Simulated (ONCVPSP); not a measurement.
# How the fcfact shapes an ONCV potential for Md, part 3 of 3

Aim: generate and test one potential in full, then change the fcfact and see what happens to hardness, ghosts and transferability.

ONCVPSP 4.0.1; first potential PBE, scalar-relativistic. Earlier steps stand in the parts before.

**7. Now with fcfact = 1.22**

The input, Md.dat:

```
# ATOM AND REFERENCE CONFIGURATION
# atsym  z   nc   nv     iexc    psfile
  Md 101.00   13    4        4      upf
#
#   n    l    f
    1    0    2.00
    2    0    2.00
    2    1    6.00
    3    0    2.00
    3    1    6.00
    3    2   10.00
    4    0    2.00
    4    1    6.00
    4    2   10.00
    4    3   14.00
    5    0    2.00
    5    1    6.00
    5    2   10.00
    5    3   13.00
    6    0    2.00
    6    1    6.00
    7    0    2.00
#
# PSEUDOPOTENTIAL AND OPTIMIZATION
# lmax
    3
#
#   l,   rc,      ep,       ncon, nbas, qcut
    0    2.10    0.00    4    8    5.10
    1    1.75    0.00    5    9    4.80
    2    2.10    0.03    4    8    4.60
    3    0.85    0.00    4    8   11.50
#
# LOCAL POTENTIAL
# lloc, lpopt,  rc(5),   dvloc0
    4    5    0.70    1.00
#
# VANDERBILT-KLEINMAN-BYLANDER PROJECTORs
# l, nproj, debl
    0    2    1.10
    1    2    4.00
    2    2    3.70
    3    2    3.80
#
# MODEL CORE CHARGE
# icmod, fcfact, rcfact
    2    1.22    0.90
#
# LOG DERIVATIVE ANALYSIS
# epsh1, epsh2, depsh
   -4.00    5.00    0.02
#
# OUTPUT GRID
# rlmax, drl
    6.00    0.01
#
# TEST CONFIGURATIONS
# ncnf
    4
# nvcnf
#   n    l    f
    4
    5    3   13.00
    6    0    2.00
    6    1    6.00
    7    0    1.00
#
    4
    5    3   13.00
    6    0    2.00
    6    1    6.00
    7    0    0.00
#
    4
    5    3   12.00
    6    0    2.00
    6    1    6.00
    7    0    0.00
#
    4
    5    3   13.00
    6    0    2.00
    6    1    5.00
    7    0    2.00
#
```

Command:

```console
$ oncvpsp.x < Md.dat > Md.out
```

Output in Md.out (without the consistency checks and plot data):

```text
ONCVPSP  (Optimized Norm-Conservinng Vanderbilt PSeudopotential)
scalar-relativistic version 4.0.1

[... all-electron levels as in step 2 ...]

Begin loop to  construct optimized pseudo wave functions
and semi-local pseudopoentials for all angular momenta

Calculating optimized projector #   1

 for l=   0

    Fraction of norm inside rc  0.972561
    Optimizing pswf for qcut=   5.10 a_B^-1,  ecut=  13.00 Ha
    Residual kinetic energy error=  4.29D-05 Ha

    Energy error per electron        Cutoff
         Ha          eV             Ha
         0.01000     0.27211        4.52
         0.00100     0.02721        9.71
         0.00010     0.00272       12.03
         0.00001     0.00027       34.61

Calculating optimized projector #   2

 for l=   0

    Fraction of norm inside rc  0.070348
    Optimizing pswf for qcut=   5.10 a_B^-1,  ecut=  13.00 Ha
    Residual kinetic energy error=  5.37D-05 Ha

    Energy error per electron        Cutoff
         Ha          eV             Ha
         0.01000     0.27211        3.01
         0.00100     0.02721        9.19
         0.00010     0.00272       12.20
         0.00001     0.00027       29.56

   Wellstate for l =  1  n =  8
     eigenvalue =   3.0718
     asymptotic potential =   3.5718
     half-point radius =  3.0586

Calculating optimized projector #   1

 for l=   1

    Fraction of norm inside rc  0.667468
    Optimizing pswf for qcut=   4.80 a_B^-1,  ecut=  11.53 Ha
    Residual kinetic energy error=  9.14D-03 Ha

    Energy error per electron        Cutoff
         Ha          eV             Ha
         0.01000     0.27211       11.22
         0.00100     0.02721       66.60
         0.00010     0.00272       83.81
         0.00001     0.00027       92.96

Calculating optimized projector #   2

 for l=   1

    Fraction of norm inside rc  0.096524
    Optimizing pswf for qcut=   4.80 a_B^-1,  ecut=  11.53 Ha
    Residual kinetic energy error=  1.99D-02 Ha

    Energy error per electron        Cutoff
         Ha          eV             Ha
         0.01000     0.27211       13.19
         0.00100     0.02721       33.97
         0.00010     0.00272       83.28
         0.00001     0.00027       97.95

WARNING wellstate: moderately localized bound state found for n= 6 l=  2
WARNING scattering state with energy  0.05000000
WARNING will be used for the first projector

   Wellstate for l =  2  n =  6
     eigenvalue =   0.0500
     asymptotic potential =   0.5500
     half-point radius =  4.9801

   Wellstate for l =  2  n =  8
     eigenvalue =   3.7500
     asymptotic potential =   4.2500
     half-point radius =  3.3082

Calculating optimized projector #   1

 for l=   2

    Fraction of norm inside rc  0.324875
    Optimizing pswf for qcut=   4.60 a_B^-1,  ecut=  10.60 Ha
    Residual kinetic energy error=  3.15D-05 Ha

    Energy error per electron        Cutoff
         Ha          eV             Ha
         0.01000     0.27211        4.76
         0.00100     0.02721        6.60
         0.00010     0.00272        8.25
         0.00001     0.00027       31.93

Calculating optimized projector #   2

 for l=   2

    Fraction of norm inside rc  0.163513
    Optimizing pswf for qcut=   4.60 a_B^-1,  ecut=  10.60 Ha
    Residual kinetic energy error=  3.02D-03 Ha

    Energy error per electron        Cutoff
         Ha          eV             Ha
         0.01000     0.27211        8.12
         0.00100     0.02721       12.55
         0.00010     0.00272       52.76
         0.00001     0.00027       67.02

   Wellstate for l =  3  n =  7
     eigenvalue =   3.6021
     asymptotic potential =   4.1021
     half-point radius =  2.8516

Calculating optimized projector #   1

 for l=   3

    Fraction of norm inside rc  0.368855
    Optimizing pswf for qcut=  11.48 a_B^-1,  ecut=  65.87 Ha
    Residual kinetic energy error=  3.25D-02 Ha

    Energy error per electron        Cutoff
         Ha          eV             Ha
         0.01000     0.27211      106.44
         0.00100     0.02721      337.62
         0.00010     0.00272      388.90
         0.00001     0.00027      518.57

Calculating optimized projector #   2

 for l=   3

    Fraction of norm inside rc  0.047657
    Optimizing pswf for qcut=  11.48 a_B^-1,  ecut=  65.87 Ha
    Residual kinetic energy error=  1.06D-02 Ha

    Energy error per electron        Cutoff
         Ha          eV             Ha
         0.01000     0.27211       66.78
         0.00100     0.02721       85.78
         0.00010     0.00272      201.31
         0.00001     0.00027      447.63

Construct Vanderbilt / Kleinmman-Bylander projectors

B matrix Hermiticity error, ll=   0
   1   2    2.4929E-04

  Orthonormal projector coefficients  3.3347E+01  1.5708E+00

B matrix Hermiticity error, ll=   1
   1   2   -6.1099E-04

  Orthonormal projector coefficients  2.4956E+01  2.7392E+00

B matrix Hermiticity error, ll=   2
   1   2   -2.9802E-04

  Orthonormal projector coefficients  1.2773E+01  8.8988E-01

B matrix Hermiticity error, ll=   3
   1   2   -8.7980E-04

  Orthonormal projector coefficients  7.4119E+01  9.7887E+00

Model core correction analysis
  based on d2Exc/dn_idn_j

d2excae - all-electron derivatives

   -1.532414D-02   -1.425512D-02   -1.020069D-02   -1.636404D-03
   -1.425500D-02   -2.140122D-02   -1.647830D-02   -1.113459D-03
   -1.020054D-02   -1.647824D-02   -1.946592D-02   -3.389152D-03
   -1.636071D-03   -1.113225D-03   -3.388057D-03   -2.633624D-02

d2excps - pseudofunction derivatives with no core correction

   -2.579173D-02   -2.203708D-02   -1.291302D-02   -2.108178D-03
   -2.203699D-02   -2.373699D-02   -1.581450D-02   -1.434545D-03
   -1.291291D-02   -1.581426D-02   -1.993024D-02   -3.391001D-03
   -2.107856D-03   -1.433902D-03   -3.389904D-03   -2.636468D-02

rms 2nd derivative error    3.973406E-03

amplitude prefactor, scale prefactor
   17.4419    1.1029

d2excps - pseudofunction derivatives with core correction

   -1.618826D-02   -1.526993D-02   -1.153131D-02   -1.627648D-03
   -1.526990D-02   -1.666182D-02   -1.481113D-02   -9.155647D-04
   -1.153116D-02   -1.481098D-02   -1.977992D-02   -3.317145D-03
   -1.627313D-03   -9.153257D-04   -3.316048D-03   -2.632555D-02

rms 2nd derivative error    1.469616E-03

Pseudoatom total energy -184.425676

Diagnostic tests using Vanderbilt-Kleinman-Bylander pseudopotentials
  1 or more projectors used as specified by nproj input data

   l    rcore       rmatch      e in        delta e   norm test  slope test

   0   2.1109252   2.1750175  -2.2789200   0.0000009   1.0001692   1.0001554
   0   2.1109252   2.1750175  -0.1501747   0.0000008   1.0000588   1.0000601

   1   1.7536198   1.8068635  -0.9281809  -0.0000068   1.0001105   1.0001264
   1   1.7536198   1.8068635   3.0718191   0.0000845   1.0004977   1.0004977

   2   2.1109252   2.1750175   0.0500000   0.0000034   1.0000885   1.0000885
   2   2.1109252   2.1750175   3.7500000   0.0000874   1.0003059   1.0003059

   3   0.8503149   0.8761323  -0.1979346   0.0004489   1.0004015   1.0005215
   3   0.8503149   0.8761323   3.6020654   0.0004677   1.0009510   1.0009510

 Testing for bound ghosts
   n   l    E NL Schr. Eq   E Basis Diag.   E Cutoff

       0                      -30.748109     59.52  WARNING - GHOST(-)
   1   0       -2.278919       -2.278866     59.52
   2   0       -0.150174       -0.122070     59.52

       1                      -16.719614    128.47  WARNING - GHOST(-)
   2   1       -0.928188       -0.927969    128.47

       2                       -5.849822     77.00  WARNING - GHOST(-)
   3   2       -0.013579        0.019133     77.00

   4   3       -0.197486       -0.149607    535.91

 Testing for highly-localized positive-energy ghosts
       l    <radius>/rc     E Basis Diag.   E Cutoff

       0        0.247921        0.050988     59.52  WARNING - GHOST(+)

       1        0.943500        9.212529    128.47  WARNING - GHOST(+)

Test configuration 0

   n   l     f        eae           eps        diff
   1   0  2.0000-5390.85750574
   2   0  2.0000-1045.89618287
   2   1  6.0000 -834.00363976
   3   0  2.0000 -271.57640343
   3   1  6.0000 -214.07400269
   3   2 10.0000 -171.82111913
   4   0  2.0000  -72.72851340
   4   1  6.0000  -54.05561797
   4   2 10.0000  -37.95274994
   4   3 14.0000  -21.77234377
   5   0  2.0000  -16.73182361
   5   1  6.0000  -10.73702552
   5   2 10.0000   -5.19999247
   5   3 13.0000   -0.19793463   -0.19748578    4.49D-04
   6   0  2.0000   -2.27891998   -2.27891910    8.74D-07
   6   1  6.0000   -0.92818090   -0.92818768   -6.79D-06
   7   0  2.0000   -0.15017472   -0.15017387    8.41D-07

    Total energies and differences
      AE_ref= -3.56540022D+04  AE_tst= -3.56540022D+04  dif=  0.00D+00
      PS_ref= -1.84425676D+02  PS_tst= -1.84425676D+02  dif= -2.56D-13
      PSP excitation error=  2.56D-13

Test configuration 1

   n   l     f        eae           eps        diff
   1   0  2.0000-5391.11243123
   2   0  2.0000-1046.15022150
   2   1  6.0000 -834.25767969
   3   0  2.0000 -271.82968120
   3   1  6.0000 -214.32727234
   3   2 10.0000 -172.07440531
   4   0  2.0000  -72.98190133
   4   1  6.0000  -54.30902385
   4   2 10.0000  -38.20614767
   4   3 14.0000  -22.02566137
   5   0  2.0000  -16.98532180
   5   1  6.0000  -10.99072172
   5   2 10.0000   -5.45402056
   5   3 13.0000   -0.45249402   -0.45206844    4.26D-04
   6   0  2.0000   -2.53505276   -2.53466760    3.85D-04
   6   1  6.0000   -1.18354198   -1.18334037    2.02D-04
   7   0  1.0000   -0.35572857   -0.35568963    3.89D-05

    Total energies and differences
      AE_ref= -3.56540022D+04  AE_tst= -3.56537520D+04  dif=  2.50D-01
      PS_ref= -1.84425676D+02  PS_tst= -1.84175265D+02  dif=  2.50D-01
      PSP excitation error= -1.74D-04

Test configuration 2

   n   l     f        eae           eps        diff
   1   0  2.0000-5391.40813949
   2   0  2.0000-1046.44444750
   2   1  6.0000 -834.55190271
   3   0  2.0000 -272.12266908
   3   1  6.0000 -214.62024555
   3   2 10.0000 -172.36740523
   4   0  2.0000  -73.27505294
   4   1  6.0000  -54.60219918
   4   2 10.0000  -38.49930719
   4   3 14.0000  -22.31869314
   5   0  2.0000  -17.27859717
   5   1  6.0000  -11.28428234
   5   2 10.0000   -5.74804203
   5   3 13.0000   -0.74677306   -0.74692130   -1.48D-04
   6   0  2.0000   -2.83158372   -2.83113229    4.51D-04
   6   1  6.0000   -1.47740290   -1.47695975    4.43D-04

    Total energies and differences
      AE_ref= -3.56540022D+04  AE_tst= -3.56532821D+04  dif=  7.20D-01
      PS_ref= -1.84425676D+02  PS_tst= -1.83705120D+02  dif=  7.21D-01
      PSP excitation error= -4.97D-04

Test configuration 3

psatom: WARNING lschvkbb convergence error n,l,iter=   2   0  35
ea(ii),et,emin,emax -5.936600E-01 -6.103838E-01 -6.103838E-01 -6.103838E-01
run_config: WARNING for fully non-local PS atom, stg. 1
 WARNING no output for configuration 4

Test configuration 4

   n   l     f        eae           eps        diff
   1   0  2.0000-5391.28759614
   2   0  2.0000-1046.31740375
   2   1  6.0000 -834.42521119
   3   0  2.0000 -271.98948647
   3   1  6.0000 -214.48705499
   3   2 10.0000 -172.23426950
   4   0  2.0000  -73.14225109
   4   1  6.0000  -54.46958979
   4   2 10.0000  -38.36666077
   4   3 14.0000  -22.18545746
   5   0  2.0000  -17.14642930
   5   1  6.0000  -11.15356614
   5   2 10.0000   -5.61920455
   5   3 13.0000   -0.61209715   -0.60941124    2.69D-03
   6   0  2.0000   -2.69627942   -2.69254136    3.74D-03
   6   1  5.0000   -1.32319140   -1.32396092   -7.70D-04
   7   0  2.0000   -0.41024673   -0.40979632    4.50D-04

    Total energies and differences
      AE_ref= -3.56540022D+04  AE_tst= -3.56528835D+04  dif=  1.12D+00
      PS_ref= -1.84425676D+02  PS_tst= -1.83304144D+02  dif=  1.12D+00
      PSP excitation error= -2.83D-03
```

Wall time 7.7 s (1 thread, shared host).

The projector energies used in the d channel were 0.050, 3.750 Ha; the program set a typed value aside.

1 test gave no usable energy difference (5f12 6s2 6p6 7s0).

Energies count from the reference configuration 5f13 6s2 6p6 7s2; the error is all-electron less pseudo.

| valence configuration | charge | ΔE all-electron (eV) | error AE − PS (meV) |
| --- | --- | --- | --- |
| 5f13 6s2 6p6 7s1 | +1 | 6.809 | -4.7 |
| 5f13 6s2 6p6 7s0 | +2 | 19.594 | -14 |
| 5f13 6s2 6p5 7s2 | +1 | 30.441 | -77 |

Against the first potential, the loose cutoff stays at 338 Ha, the largest error in the tests that it solved is -77 meV (5f13 6s2 6p5 7s2) and a bound ghost remains (s, p, d). The cutoff and ghost tests hold the potential at its reference, so a core or compensation setting can't move them.

**8. All runs side by side**

This closing draws on all 3 parts.

Cutoffs, loose and tight: the cutoffs (Ha) at which the residual kinetic energy of the hardest occupied pseudo-wave falls to 1 and 0.1 mHa per electron; empty and scattering waves don't count. The number of plane waves in a given cell goes as the cutoff to the power 3/2; it is given for the loose cutoff, relative to the first potential. Test errors are all-electron less pseudo. The phase difference is the largest within 0.5 Ha of zero, over the channels with partial waves. 5 further runs were made in the same way; their inputs and logs are not shown.

| fcfact | outcome | cutoff, loose | cutoff, tight | plane waves, relative | bound ghosts | largest test error (meV) | phase difference near zero (rad) |
| --- | --- | --- | --- | --- | --- | --- | --- |
| 0.4 (first) | generated | 338 Ha | 389 Ha | 1.00 | s, p, d | -77 (1 test unsolved) | 0.014 |
| 0.52 | generated | 338 Ha | 389 Ha | 1.00 | s, p, d | -77 (1 test unsolved) | 0.014 |
| 0.64 | generated | 338 Ha | 389 Ha | 1.00 | s, p, d | -77 (1 test unsolved) | 0.014 |
| 0.74 | generated | 338 Ha | 389 Ha | 1.00 | s, p, d | -77 (1 test unsolved) | 0.014 |
| 0.88 | generated | 338 Ha | 389 Ha | 1.00 | s, p, d | -77 (1 test unsolved) | 0.014 |
| 1.02 | generated | 338 Ha | 389 Ha | 1.00 | s, p, d | -77 (1 test unsolved) | 0.014 |
| 1.08 | generated | 338 Ha | 389 Ha | 1.00 | s, p, d | -77 (1 test unsolved) | 0.014 |
| 1.22 | generated | 338 Ha | 389 Ha | 1.00 | s, p, d | -77 (1 test unsolved) | 0.014 |

**Reading.** Over this range the loose cutoff stays at 338 Ha. The cutoffs concern the waves at a fixed potential, which this setting can't move; it bears on the density and its cutoff, which were not tested. Every potential shown has a bound ghost; this setting does not remove it.

The first potential by itself. It has a bound ghost (s, p, d), a state that the atom doesn't have, and that rules the file out. The worst unpolarised test, 5f13 6s2 6p5 7s2, is off by 77 meV on 30.4 eV; by total energies transferability rates as fair where solved. Of the tests 1 gave no usable energy difference, which is a warning in itself.
